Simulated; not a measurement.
**C4H8Si: single point in a Gaussian basis in Python**

Aim: a single point in a Gaussian basis, for C4H8Si, run from a script.

Program: an electronic-structure code through its Python package. Level of theory: B3LYP/STO-3G. These are calculated values, not measurements.

## Step 1: The system

Bond lengths: C1–C2 1.445 Å, C2–C3 1.187 Å, C3–Si4 1.958 Å, Si4–C5 1.852 Å, C1–H6 1.083 Å, C1–H7 1.054 Å, C1–H8 1.139 Å, Si4–H9 1.492 Å, Si4–H10 1.449 Å, C5–H11 1.099 Å, C5–H12 1.098 Å, C5–H13 1.127 Å. Angles (14 of 20 angles, heavy atoms first): C1–C2–C3 178.5°, C2–C3–Si4 176.6°, C3–Si4–C5 109.6°, C2–C1–H6 112.3°, C2–C1–H7 113.0°, C2–C1–H8 106.1°, C3–Si4–H9 104.9°, C3–Si4–H10 108.9°, C5–Si4–H9 111.2°, C5–Si4–H10 113.4°, Si4–C5–H11 108.8°, Si4–C5–H12 107.4°, Si4–C5–H13 110.7°, H6–C1–H7 112.1°.

The script holds or builds the structure itself.

## Step 2: The script

File energy.py:

```python
"""Single point of C4H8Si."""

import json

import dft as az
import numpy as np

SETTINGS = {
    "basis": "STO-3G",
    "xc": "b3lyp",
}

geometry_ang = [
    ("C", (-2.3268, -0.7482, 1.7779)),
    ("C", (-1.2223, -0.1705, 1.0464)),
    ("C", (-0.3018, 0.2751, 0.4443)),
    ("Si", (1.2861, 0.9711, -0.4652)),
    ("C", (1.7614, -0.1682, -1.8456)),
    ("H", (-2.2394, -0.5922, 2.8463)),
    ("H", (-2.4943, -1.7603, 1.5379)),
    ("H", (-3.2491, -0.1491, 1.4832)),
    ("H", (0.8763, 2.3082, -0.985)),
    ("H", (2.3393, 1.1621, 0.5109)),
    ("H", (2.0349, -1.1441, -1.4211)),
    ("H", (2.6434, 0.2629, -2.3371)),
    ("H", (0.9127, -0.2817, -2.5782)),
]
c4h8si = az.Crystal.molecule()
for symbol, xyz in geometry_ang:
    c4h8si = c4h8si.atom(symbol, xyz)

setup = (
    c4h8si.calculation()
    .basis(gaussian=SETTINGS["basis"])
    .functional(SETTINGS["xc"])
    .accuracy("high")  # preset for grids and thresholds
    .forces()
)
trace = []
out = setup.session().plan().execute(on_event=trace.append)
r = out.report
for event in trace:
    if event["event"] == "mean_field_evaluation" and event["data"]["evaluation"] <= 25:
        print("pass {evaluation:3d}  E = {energy_ev:.6f} eV  gradient {gradient_ev:.1e}".format(**event["data"]))

print("reference energy %16.6f eV" % r["reference_energy_ev"])
print("total energy     %16.6f eV" % r["free_energy_ev"])
print("occupied orbitals outside the frozen core (up, down):", r["n_occupied"], " frozen:", r["n_frozen"], " virtual:", r["n_virtual"])

symbols = [site.symbol for site in c4h8si.cartesian_sites]
print("forces (eV/A)")
for symbol, f in zip(symbols, r["forces_ev_ang"]):
    print(f"  {symbol:2s} {f[0]:9.4f} {f[1]:9.4f} {f[2]:9.4f}")

charges = r["charge_distribution"]
print("dipole moment", round(4.803205 * float(np.linalg.norm(charges["dipole_moment_e_ang"])), 3), "D")
print("Mulliken:", [(s, round(q, 3)) for s, q in zip(symbols, charges["mulliken_charges_e"])])
with open("c4h8si.json", "w") as handle:
    json.dump({k: r[k] for k in ("free_energy_ev", "reference_energy_ev", "n_occupied", "n_virtual")}, handle, indent=1)
```

## Step 3: The run

Started as:

```sh
$ python energy.py
```

Output:

```text
pass   1  E = -12011.169468 eV  gradient 1.8e+01
pass   2  E = -12011.453532 eV  gradient 1.7e+01
pass   3  E = -12012.101357 eV  gradient 9.8e+00
pass   4  E = -12012.341159 eV  gradient 6.8e-01
pass   5  E = -12012.342266 eV  gradient 2.4e-01
pass   6  E = -12012.200665 eV  gradient 3.0e-01
pass   7  E = -12012.201023 eV  gradient 3.4e-02
pass   8  E = -12012.201026 eV  gradient 1.1e-02
pass   9  E = -12012.201026 eV  gradient 1.6e-03
pass  10  E = -12012.201026 eV  gradient 1.5e-03
pass  11  E = -12012.201026 eV  gradient 1.7e-04
pass  12  E = -12012.201026 eV  gradient 2.1e-05
pass  13  E = -12012.201026 eV  gradient 4.0e-06
pass  14  E = -12012.201026 eV  gradient 4.0e-06
pass  15  E = -12012.201026 eV  gradient 2.8e-07
pass  16  E = -12012.201026 eV  gradient 5.3e-08
pass  17  E = -12012.201026 eV  gradient 5.4e-09
pass  18  E = -12012.201026 eV  gradient 6.1e-09
reference energy    -12012.201069 eV
total energy        -12012.201069 eV
occupied orbitals outside the frozen core (up, down): [23, 23]  frozen: 0  virtual: [14, 14]
forces (eV/A)
  C    -2.3841    2.9646   -0.1104
  C    -0.4800   -0.7252    0.6576
  C     4.5113    1.9538   -2.5067
  Si   -3.0961    0.6932    1.2808
  C    -0.4814   -0.1090   -0.4353
  H     0.2903   -0.2522    0.8926
  H    -0.3209   -2.1892   -0.3134
  H     0.6365   -0.9331    0.3129
  H     0.4213   -0.9382    0.2993
  H    -0.0113   -0.1468   -0.0604
  H    -0.0589   -0.0687   -0.3459
  H    -0.0716   -0.2485   -0.3289
  H     1.0449   -0.0007    0.6578
dipole moment 0.672 D
Mulliken: [('C', -0.247), ('C', -0.072), ('C', -0.249), ('Si', 0.687), ('C', -0.389), ('H', 0.099), ('H', 0.104), ('H', 0.09), ('H', -0.126), ('H', -0.122), ('H', 0.077), ('H', 0.073), ('H', 0.075)]
```

Wall time 5.9 s (1 thread of Arm Neoverse V1, shared host); peak memory 0.22 GiB.

It wrote c4h8si.json:

```json
{
 "free_energy_ev": -12012.201068797094,
 "reference_energy_ev": -12012.201068797094,
 "n_occupied": [
  23,
  23
 ],
 "n_virtual": [
  14,
  14
 ]
}
```

## Step 4: The run's own record

From the engine's report, whether the script printed it or not:

| item | value |
| --- | --- |
| SCF cycles in all | 18 |
| orbitals | 37 |
| total energy (eV) | -12012.20107 |

## Step 5: Again, from the shell

Run from a file, the same calculation prints its log.

File input.yaml:

```yaml
crystal:
  periodic: [false, false, false]
  atoms:
    - { symbol: C, position_ang: [-2.3268, -0.7482, 1.7779] }
    - { symbol: C, position_ang: [-1.2223, -0.1705, 1.0464] }
    - { symbol: C, position_ang: [-0.3018, 0.2751, 0.4443] }
    - { symbol: Si, position_ang: [1.2861, 0.9711, -0.4652] }
    - { symbol: C, position_ang: [1.7614, -0.1682, -1.8456] }
    - { symbol: H, position_ang: [-2.2394, -0.5922, 2.8463] }
    - { symbol: H, position_ang: [-2.4943, -1.7603, 1.5379] }
    - { symbol: H, position_ang: [-3.2491, -0.1491, 1.4832] }
    - { symbol: H, position_ang: [0.8763, 2.3082, -0.985] }
    - { symbol: H, position_ang: [2.3393, 1.1621, 0.5109] }
    - { symbol: H, position_ang: [2.0349, -1.1441, -1.4211] }
    - { symbol: H, position_ang: [2.6434, 0.2629, -2.3371] }
    - { symbol: H, position_ang: [0.9127, -0.2817, -2.5782] }
accuracy: high
basis:
  gaussian: { orbitals: STO-3G }
hamiltonian:
  xc: b3lyp
output:
  forces: true
```

Started as:

```sh
$ dft run input.yaml --threads 1 --pin off --max-ram 4096MiB --backend cpu --events-out ev --progress --plain --runs-dir out
```

Output:

```text
Warning: RAYON_NUM_THREADS=1 ignored (pool sized by the plan → 1); use --threads N
Engine: dft, aarch64-unknown-linux-gnu
Functional definition: B3LYP
  parameter a0 = 0.2
  parameter ax = 0.72
  parameter ac = 0.81
  exchange = (1 - a0 - ax)*slater_x + ax*b88_x + a0*exact_x
  correlation = (1 - ac)*vwn_rpa_c + ac*lyp_c
740 factors; integrals over basis functions are off by at most 2.0e-8 eV
mean field evaluation 1: about -12011.1695 eV, gradient 1.8e1 eV
mean field evaluation 2: about -12011.4535 eV, gradient 1.7e1 eV
mean field evaluation 4: about -12012.3412 eV, gradient 6.8e-1 eV
mean field evaluation 8: about -12012.2010 eV, gradient 1.1e-2 eV
mean field evaluation 16: about -12012.2010 eV, gradient 5.3e-8 eV
mean field -12012.20102569 eV, -441.4402455319 hartree, gradient 6.1e-9 eV, S^2 0.000000; 0 other end points of the search recorded, 0 dependent functions left out
the calculation of the forces begins
reference -12012.20106880 eV, -441.4402471160 hartree; 23, 23 occupied and 14, 14 virtual orbitals, 740 factors
Total energy: -12012.20106880 eV, -441.4402471160 hartree
Atom 0 at    -2.326800    -0.748200     1.777900 Å, force    -2.384105     2.964585    -0.110437 eV/Å
Atom 1 at    -1.222300    -0.170500     1.046400 Å, force    -0.480023    -0.725195     0.657614 eV/Å
Atom 2 at    -0.301800     0.275100     0.444300 Å, force     4.511265     1.953758    -2.506693 eV/Å
Atom 3 at     1.286100     0.971100    -0.465200 Å, force    -3.096050     0.693165     1.280779 eV/Å
Atom 4 at     1.761400    -0.168200    -1.845600 Å, force    -0.481378    -0.108979    -0.435330 eV/Å
Atom 5 at    -2.239400    -0.592200     2.846300 Å, force     0.290253    -0.252240     0.892629 eV/Å
Atom 6 at    -2.494300    -1.760300     1.537900 Å, force    -0.320948    -2.189219    -0.313450 eV/Å
Atom 7 at    -3.249100    -0.149100     1.483200 Å, force     0.636466    -0.933080     0.312863 eV/Å
Atom 8 at     0.876300     2.308200    -0.985000 Å, force     0.421330    -0.938225     0.299331 eV/Å
Atom 9 at     2.339300     1.162100     0.510900 Å, force    -0.011314    -0.146772    -0.060352 eV/Å
Atom 10 at     2.034900    -1.144100    -1.421100 Å, force    -0.058862    -0.068660    -0.345851 eV/Å
Atom 11 at     2.643400     0.262900    -2.337100 Å, force    -0.071582    -0.248454    -0.328938 eV/Å
Atom 12 at     0.912700    -0.281700    -2.578200 Å, force     1.044949    -0.000683     0.657833 eV/Å
Dipole moment:     0.117822    -0.019601    -0.072741 e Å
```

Run time: 5.4 s. Hardware: 1 thread of Arm Neoverse V1, shared host; peak memory 0.14 GiB.

Script and command line differ by 0.000 meV in the energy.

## Step 6: Summary of results

| quantity | value |
| --- | --- |
| total energy | -12012.2011 eV |
| largest force | 5.518 eV/Å |
| dipole moment | 0.67 D |

Forces reach 5.52 eV/Å, so the atoms aren't at rest. What to keep in mind:
- The geometry is a force-field or estimated start, not a minimum of this method, and the basis set is short of its limit.
- b3lyp holds the VWN-RPA fit, as in Gaussian; the form of ORCA and Turbomole is b3lyp5.
- Early passes use coarser integrals and grids, so their energies can't be compared with the last.
